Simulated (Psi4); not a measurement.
# BNH3F3 (SMILES [NH3+][B-](F)(F)F): B3LYP/cc-pVDZ

Aim: the vertical singlet–triplet gap of BNH3F3 at B3LYP/cc-pVDZ, from 2 runs. 

The calculation is run with Psi4 1.11.

1 further run of the same task is left out (set aside as unsound or not needed).

### 1 The molecule

BNH3F3 has 8 atoms, charge 0, and is taken as a singlet. As SMILES, `[NH3+][B-](F)(F)F`. The coordinates come from a PBE0-D4/def2-TZVP relaxation.

Bond lengths: N1–B2 1.674 Å, B2–F3 1.368 Å, B2–F4 1.368 Å, B2–F5 1.368 Å, N1–H6 1.015 Å, N1–H7 1.015 Å, N1–H8 1.015 Å. Some angles: N1–B2–F3 104.1°, N1–B2–F4 104.1°, N1–B2–F5 104.1°, F3–B2–F4 114.2°, F3–B2–F5 114.2°, F4–B2–F5 114.2°, B2–N1–H6 110.1°, B2–N1–H7 110.1°, B2–N1–H8 110.1°, H6–N1–H7 108.9°.

### 2 The energy at B3LYP/cc-pVDZ

Contents of calc.py:

```python
import psi4

psi4.set_memory('1600 MB')
psi4.set_num_threads(1)
psi4.core.set_output_file('run.log', False)

mol = psi4.geometry("""
0 1
N     -0.501800    -0.052400     0.645700
B      0.531500     0.038700    -0.668100
F      1.521100    -0.860400    -0.378100
F     -0.251400    -0.312100    -1.733900
F      0.943600     1.343300    -0.679400
H     -1.280300     0.587300     0.522000
H     -0.006300     0.194600     1.496700
H     -0.864300    -0.996100     0.739300
units angstrom
symmetry c1
""")

options = {'basis': 'cc-pVDZ', 'reference': 'rks', 'puream': True, 'e_convergence': 1e-09, 'd_convergence': 1e-08, 'scf_type': 'pk', 'dft_radial_points': 99, 'dft_spherical_points': 590}
psi4.set_options(options)

e, wfn = psi4.energy('B3LYP', molecule=mol, return_wfn=True)
psi4.oeprop(wfn, 'MULLIKEN_CHARGES', 'DIPOLE', 'QUADRUPOLE')
print(f'B3LYP energy: {e:.10f} Eh')
```

Launch:

```sh
$ python calc.py
```

run.log:

```text
=> Loading Basis Set <=

    Name: CC-PVDZ
    Role: ORBITAL
    Keyword: BASIS

         ---------------------------------------------------------
                                   SCF
                              RKS Reference
                        1 Threads,   1525 MiB Core
         ---------------------------------------------------------

  ==> Geometry <==

    Molecular point group: c1
    Full point group: C1

    Geometry (in Angstrom), charge = 0, multiplicity = 1:

       Center              X                  Y                   Z               Mass
    ------------   -----------------  -----------------  -----------------  -----------------
         N           -0.956999974267    -0.084404188252     1.216857068020    14.003074004430
         B            0.076300025733     0.006695811748    -0.096942931980    11.009305360000
         F            1.065900025733    -0.892404188252     0.193057068020    18.998403162730
         F           -0.706599974267    -0.344104188252    -1.162742931980    18.998403162730
         F            0.488400025733     1.311295811748    -0.108242931980    18.998403162730
         H           -1.735499974267     0.555295811748     1.093157068020     1.007825032230
         H           -0.461499974267     0.162595811748     2.067857068020     1.007825032230
         H           -1.319499974267    -1.028104188252     1.310457068020     1.007825032230

  Running in c1 symmetry.

  Rotational constants: A =      0.16356  B =      0.15579  C =      0.15578 [cm^-1]
  Rotational constants: A =   4903.26413  B =   4670.40935  C =   4670.28526 [MHz]
  Nuclear repulsion =  191.439123084637203

  Charge       = 0
  Multiplicity = 1
  Electrons    = 42
  Nalpha       = 21
  Nbeta        = 21

  ==> Algorithm <==

  SCF Algorithm Type is PK.
  DIIS enabled.
  MOM disabled.
  Fractional occupation disabled.
  Guess Type is SAD.
  Energy threshold   = 1.00e-09
  Density threshold  = 1.00e-08
  Integral threshold = 1.00e-12

  ==> Primary Basis <==

  Basis Set: CC-PVDZ
    Blend: CC-PVDZ
    Number of shells: 39
    Number of basis functions: 85
    Number of Cartesian functions: 90
    Spherical Harmonics?: true
    Max angular momentum: 2

  ==> DFT Potential <==

   => LibXC <=

    Version 7.1.2

   => Composite Functional: B3LYP <=

    B3LYP Hyb-GGA Exchange-Correlation Functional

    Deriv               =              1
    GGA                 =           TRUE
    Meta                =          FALSE

    Exchange Hybrid     =           TRUE
    MP2 Hybrid          =          FALSE

   => Exchange Functionals <=

    0.0800   Slater exchange
    0.7200         Becke 88

   => Exact (HF) Exchange <=

    0.2000               HF

   => Correlation Functionals <=

    0.1900   Vosko, Wilk & Nusair (VWN5_RPA)
    0.8100   Lee, Yang & Parr

   => LibXC Density Thresholds  <==

    XC_HYB_GGA_XC_B3LYP:  1.00E-15

   => Molecular Quadrature <=

    Radial Scheme          =       TREUTLER
    Pruning Scheme         =           NONE
    Nuclear Scheme         =       TREUTLER

    Blocking Scheme        =         OCTREE
    BS radius alpha        =              1
    Pruning alpha          =              1
    Radial Points          =             99
    Spherical Points       =            590
    Total Points           =         443954
    Total Blocks           =           3204
    Max Points             =            256
    Max Functions          =             85
    Weights Tolerance      =       1.00E-15

  ==> Integral Setup <==

  Using in-core PK algorithm.
   Calculation information:
      Number of atoms:                   8
      Number of AO shells:              39
      Number of primitives:            125
      Number of atomic orbitals:        90
      Number of basis functions:        85

      Integral cutoff                 1.00e-12
      Number of threads:                 1

  Performing in-core PK
  Using 13362680 doubles for integral storage.
  We computed 300349 shell quartets total.
  Whereas there are 304590 unique shell quartets.

  ==> DiskJK: Disk-Based J/K Matrices <==

    J tasked:                  Yes
    K tasked:                  Yes
    wK tasked:                  No
    Memory [MiB]:              398
    Schwarz Cutoff:          1E-12

  Cached 50.0% of DFT collocation blocks in 0.429 [GiB].

  Minimum eigenvalue in the overlap matrix is 2.0117763724E-02.
  Reciprocal condition number of the overlap matrix is 3.8832829656E-03.
    Using symmetric orthogonalization.

  ==> Pre-Iterations <==

  SCF Guess: Superposition of Atomic Densities via on-the-fly atomic UHF (no occupation information).

   -------------------------
    Irrep   Nso     Nmo
   -------------------------
     A         85      85
   -------------------------
    Total      85      85
   -------------------------

  ==> Iterations <==

                        Total Energy        Delta E     RMS |[F,P]|

   @RKS iter SAD:  -380.49290150520505   -3.80493e+02   0.00000e+00
   @RKS iter   1:  -380.92305339093718   -4.30152e-01   9.57058e-03 DIIS/ADIIS
   @RKS iter   2:  -380.80069443401220    1.22359e-01   1.17480e-02 DIIS/ADIIS
   @RKS iter   3:  -381.16149990116764   -3.60805e-01   4.22496e-04 DIIS/ADIIS
   @RKS iter   4:  -381.16201734216736   -5.17441e-04   1.36736e-04 DIIS/ADIIS
   @RKS iter   5:  -381.16206584609733   -4.85039e-05   4.89594e-05 DIIS
   @RKS iter   6:  -381.16207212602870   -6.27993e-06   8.62559e-06 DIIS
   @RKS iter   7:  -381.16207229503277   -1.69004e-07   1.18685e-06 DIIS
   @RKS iter   8:  -381.16207229858884   -3.55607e-09   6.50072e-08 DIIS
   @RKS iter   9:  -381.16207229860208   -1.32445e-11   1.04838e-08 DIIS
   @RKS iter  10:  -381.16207229860197    1.13687e-13   6.35711e-09 DIIS
  Energy and wave function converged.

  ==> Post-Iterations <==

   Electrons on quadrature grid:
      Ntotal   =   41.9999997948 ; deviation = -2.052e-07

    Orbital Energies [Eh]
    ---------------------

    Doubly Occupied:

       1A    -24.644653     2A    -24.644626     3A    -24.644617
       4A    -14.424843     5A     -6.850358     6A     -1.184451
       7A     -1.141891     8A     -1.141864     9A     -0.970014
      10A     -0.573544    11A     -0.573530    12A     -0.554775
      13A     -0.493593    14A     -0.475955    15A     -0.475942
      16A     -0.387415    17A     -0.387412    18A     -0.364958
      19A     -0.364942    20A     -0.356929    21A     -0.342205

    Virtual:

      22A      0.003014    23A      0.073796    24A      0.073813
      25A      0.203463    26A      0.219863    27A      0.219872
      28A      0.264107    29A      0.307991    30A      0.428100
      31A      0.428136    32A      0.486165    33A      0.488200
      34A      0.488231    35A      0.585146    36A      0.731437
      37A      0.731443    38A      0.790325    39A      0.809477
      40A      0.809523    41A      0.983906    42A      0.983916
      43A      1.073527    44A      1.215795    45A      1.215808
      46A      1.266714    47A      1.266736    48A      1.281465
      49A      1.335465    50A      1.354997    51A      1.355009
      52A      1.395158    53A      1.408012    54A      1.525576
      55A      1.541061    56A      1.541085    57A      1.775943
      58A      1.775982    59A      1.871271    60A      1.909337
      61A      1.909417    62A      2.135286    63A      2.231330
      64A      2.231339    65A      2.404006    66A      2.404039
      67A      2.419720    68A      2.656105    69A      2.856277
      70A      2.856342    71A      3.562117    72A      3.591896
      73A      3.591905    74A      3.597009    75A      3.606807
      76A      3.606827    77A      3.633978    78A      3.786580
      79A      3.786631    80A      3.801412    81A      3.991948
      82A      3.991987    83A      4.126637    84A      4.126660
      85A      4.129520

    Final Occupation by Irrep:
              A
    DOCC [    21 ]
    NA   [    21 ]
    NB   [    21 ]

  @RKS Final Energy:  -381.16207229860197

   => Energetics <=

    Nuclear Repulsion Energy =            191.4391230846372025
    One-Electron Energy =                -909.8689941341001486
    Two-Electron Energy =                 372.5857648205724217
    DFT Exchange-Correlation Energy =     -35.3179660697114528
    Empirical Dispersion Energy =           0.0000000000000000
    VV10 Nonlocal Energy =                  0.0000000000000000
    Total Energy =                       -381.1620722986019700

Computation Completed

Properties will be evaluated at   0.000000,   0.000000,   0.000000 [a0]

Properties computed using the SCF density matrix

 Multipole Moments:

 ------------------------------------------------------------------------------------
     Multipole            Electronic (a.u.)      Nuclear  (a.u.)        Total (a.u.)
 ------------------------------------------------------------------------------------

 L = 1.  Multiply by 2.5417464519 to convert [e a0] to [Debye]
 Dipole X            :          2.6589412           -4.1662771           -1.5073359
 Dipole Y            :          0.2344222           -0.3675062           -0.1330840
 Dipole Z            :         -3.3807640            5.2976523            1.9168882
 Magnitude           :                                                    2.4421780

 ------------------------------------------------------------------------------------

	total time  =         10 seconds =       0.17 minutes

Properties will be evaluated at   0.000000,   0.000000,   0.000000 [a0]
OEProp: No title given, name of density matrix used for the following properties is 'SCF density'

 Multipole Moments:

 ------------------------------------------------------------------------------------
     Multipole            Electronic (a.u.)      Nuclear  (a.u.)        Total (a.u.)
 ------------------------------------------------------------------------------------

 L = 1.  Multiply by 2.5417464519 to convert [e a0] to [Debye]
 Dipole X            :          2.6589412           -4.1662771           -1.5073359
 Dipole Y            :          0.2344222           -0.3675062           -0.1330840
 Dipole Z            :         -3.3807640            5.2976523            1.9168882
 Magnitude           :                                                    2.4421780

 L = 2.  Multiply by 1.3450342976 to convert [e a0^2] to [Debye ang]
 Quadrupole XX       :       -119.0647280          100.9601537          -18.1045743
 Quadrupole XY       :         -0.7234633            0.9895891            0.2661257
 Quadrupole XZ       :         10.4424654          -14.2798914           -3.8374259
 Quadrupole YY       :       -110.9128524           89.8140246          -21.0988278
 Quadrupole YZ       :          0.9232817           -1.2616747           -0.3383930
 Quadrupole ZZ       :       -124.1216224          107.8787570          -16.2428654
 Traceless XX        :         -1.0316604            1.4091753            0.3775149
 Traceless YY        :          7.1202152           -9.7369539           -2.6167387
 Traceless ZZ        :         -6.0885548            8.3277786            2.2392238

 ------------------------------------------------------------------------------------
  Mulliken Charges: (a.u.)
   Center  Symbol    Alpha    Beta     Spin     Total
       1     N     3.46282  3.46282  0.00000  0.07436
       2     B     2.43544  2.43544  0.00000  0.12912
       3     F     4.59838  4.59838  0.00000 -0.19676
       4     F     4.59841  4.59841  0.00000 -0.19682
       5     F     4.59841  4.59841  0.00000 -0.19682
       6     H     0.43552  0.43552  0.00000  0.12896
       7     H     0.43551  0.43551  0.00000  0.12898
       8     H     0.43551  0.43551  0.00000  0.12899

   Total alpha = 21.00000, Total beta = 21.00000, Total charge = -0.00000
```

On the terminal:

```text
B3LYP energy: -381.1620722986 Eh
```

Wall time 12 s (1 thread of Intel Xeon 6975P-C (Granite Rapids), shared host); peak memory 0.8 GiB.

[end of part 1 of 2]
